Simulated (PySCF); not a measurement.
# C2H5GeN (SMILES C1=[N][GeH2][CH2]1): levels of theory compared

Aim: a comparison of 6 runs (B3LYP/def2-SVP, BHLYP/def2-SVP, PBE/def2-SVP, r2SCAN/def2-SVP, revPBE/def2-SVP, wB97X/def2-SVP) of C2H5GeN. Input form: a Python script.

The calculation is run with PySCF 2.14.0.

### 1 The structure to begin with

The species is C2H5GeN (9 atoms), meant as a singlet with charge 0. SMILES: `C1=[N][GeH2][CH2]1`. The shape is that of a PBE0-D4/def2-TZVP optimisation.

Bond lengths: C1–N2 1.278 Å, N2–Ge3 1.910 Å, C1–C4 1.512 Å, Ge3–C4 1.983 Å, C1–H5 1.098 Å, Ge3–H6 1.538 Å, Ge3–H7 1.538 Å, C4–H8 1.092 Å, C4–H9 1.092 Å. Some angles: C1–N2–Ge3 89.9°, N2–C1–C4 114.8°, N2–Ge3–C4 74.4°, C1–C4–Ge3 80.9°, N2–C1–H5 121.7°, C4–C1–H5 123.5°, N2–Ge3–H6 115.0°, N2–Ge3–H7 115.0°, C4–Ge3–H6 118.6°, C4–Ge3–H7 118.6°.

### 2 The energy at B3LYP/def2-SVP (run 1)

The input, geometry.xyz:

```xyz
9
C2H5GeN
C     -0.186800    -0.549700    -1.075100
N      1.035900    -0.182500    -1.141500
Ge     0.903900     0.560600     0.613000
C     -0.885400    -0.197100     0.218500
H     -0.675600    -1.079500    -1.903400
H      1.056500     2.089100     0.684100
H      1.776000    -0.127000     1.676700
H     -1.720500     0.497400     0.107000
H     -1.215600    -1.057700     0.803700
```

The input, input.py:

```python
from pyscf import gto, dft

mol = gto.Mole()
mol.atom = 'geometry.xyz'
mol.spin = 0
mol.max_memory = 1860
mol.verbose = 4
mol.basis = 'def2-svp'
mol.build()

mf = dft.RKS(mol, xc='b3lyp')
mf.grids.level = 5
mf.conv_tol = 1e-10
mf.kernel()
if not mf.converged:
    mf = mf.newton().run(mf.mo_coeff, mf.mo_occ)

etot = mf.e_tot
print('E(%s) = %.9f' % ('B3LYP', etot))
```

Started as:

```console
$ OMP_NUM_THREADS=1 python input.py
```

What it wrote:

```text
PySCF version 2.14.0

[... 79 lines left out ...]
converged SCF energy = -2210.60611497208
E(B3LYP) = -2210.606114972
```

Wall time 25 s (1 thread of Intel Xeon Platinum 8259CL at 2.50GHz (Skylake/Cascade Lake), shared host); peak memory 0.52 GiB.

### 3 A single-point energy at BHLYP/def2-SVP (run 2)

The input, calc.py:

```python
from pyscf import gto, dft

mol = gto.M(
    atom=[
    ('C', (-0.186800, -0.549700, -1.075100)),
    ('N', (1.035900, -0.182500, -1.141500)),
    ('Ge', (0.903900, 0.560600, 0.613000)),
    ('C', (-0.885400, -0.197100, 0.218500)),
    ('H', (-0.675600, -1.079500, -1.903400)),
    ('H', (1.056500, 2.089100, 0.684100)),
    ('H', (1.776000, -0.127000, 1.676700)),
    ('H', (-1.720500, 0.497400, 0.107000)),
    ('H', (-1.215600, -1.057700, 0.803700)),
],
    spin=0,
    verbose=3,
    max_memory=1860,
    basis='def2-svp',
)

mf = dft.RKS(mol)
mf.xc = 'bhandhlyp'
mf.conv_tol = 1e-10
mf.grids.level = 5
mf.kernel()
if not mf.converged:
    mf = mf.newton().run(mf.mo_coeff, mf.mo_occ)

e_tot = mf.e_tot
print(f'total energy: {e_tot:.8f} hartree')
```

Started as:

```console
$ OMP_NUM_THREADS=1 python calc.py
```

What it wrote:

```text
converged SCF energy = -2210.45267724257
total energy: -2210.45267724 hartree
```

Run time: 24 s. Hardware: 1 thread of Intel Xeon Platinum 8259CL at 2.50GHz (Skylake/Cascade Lake), shared host; peak memory 0.52 GiB.

Runs 3 to 5 aren't shown in full; the table further down has their settings and results.

### 4 The energy at wB97X/def2-SVP (run 6)

The input, input.xyz:

```xyz
9
C2H5GeN
C     -0.186800    -0.549700    -1.075100
N      1.035900    -0.182500    -1.141500
Ge     0.903900     0.560600     0.613000
C     -0.885400    -0.197100     0.218500
H     -0.675600    -1.079500    -1.903400
H      1.056500     2.089100     0.684100
H      1.776000    -0.127000     1.676700
H     -1.720500     0.497400     0.107000
H     -1.215600    -1.057700     0.803700
```

The input, input.py:

```python
# C1=[N][GeH2][CH2]1
from pyscf import gto, dft

mol = gto.Mole()
mol.atom = 'input.xyz'
mol.spin = 0
mol.basis = 'def2-svp'
mol.max_memory = 1860
mol.verbose = 4
mol.build()

calc0 = dft.RKS(mol)
calc0.xc = 'wb97x'
calc0.conv_tol = 1e-10
calc0.grids.level = 5
calc0.kernel()
if not calc0.converged:
    calc0 = calc0.newton().run(calc0.mo_coeff, calc0.mo_occ)

energy = calc0.e_tot
print('E = %.10f Eh' % energy)
```

Started as:

```console
$ OMP_NUM_THREADS=1 python input.py
```

What it wrote:

```text
PySCF version 2.14.0

[... 80 lines left out ...]
converged SCF energy = -2210.56813532318
E = -2210.5681353232 Eh
```

It took 45 s on 1 thread of Intel Xeon Platinum 8259CL at 2.50GHz (Skylake/Cascade Lake), shared host; peak memory 0.52 GiB.

### 5 All runs side by side

```tsv
run	level	energy (Eh)	dipole moment (D)	HOMO energy (eV)	LUMO energy (eV)	wall time
1	B3LYP/def2-SVP	-2210.606115	2.39	-6.59	-0.33	25 s
2	BHLYP/def2-SVP	-2210.452677	2.53	-8.19	1.08	24 s
3	PBE/def2-SVP	-2210.074546	2.31	-5.41	-1.26	26 s
4	r2SCAN/def2-SVP	-2210.474434	2.43	-5.72	-1.08	40 s
5	revPBE/def2-SVP	-2210.365458	2.29	-5.38	-1.19	28 s
6	wB97X/def2-SVP	-2210.568135	2.49	-9.24	2.27	45 s
```

### 6 Summary of results

| quantity | value |
| --- | --- |
| run 6: total energy | -2210.56814 Eh |
| run 6: dipole moment | 2.49 D |
| run 6: HOMO energy | -9.24 eV |
| run 6: LUMO energy | 2.27 eV |
| run 6: HOMO–LUMO gap | 11.51 eV |

The dipole moment (its size) runs from 2.29 D (revPBE/def2-SVP) to 2.53 D (BHLYP/def2-SVP). The HOMO–LUMO gap runs from 4.15 eV (PBE/def2-SVP) to 11.51 eV (wB97X/def2-SVP). Totals of different functionals can't be ranked against each other. All runs together took 3.1 min, the longest 45 s.
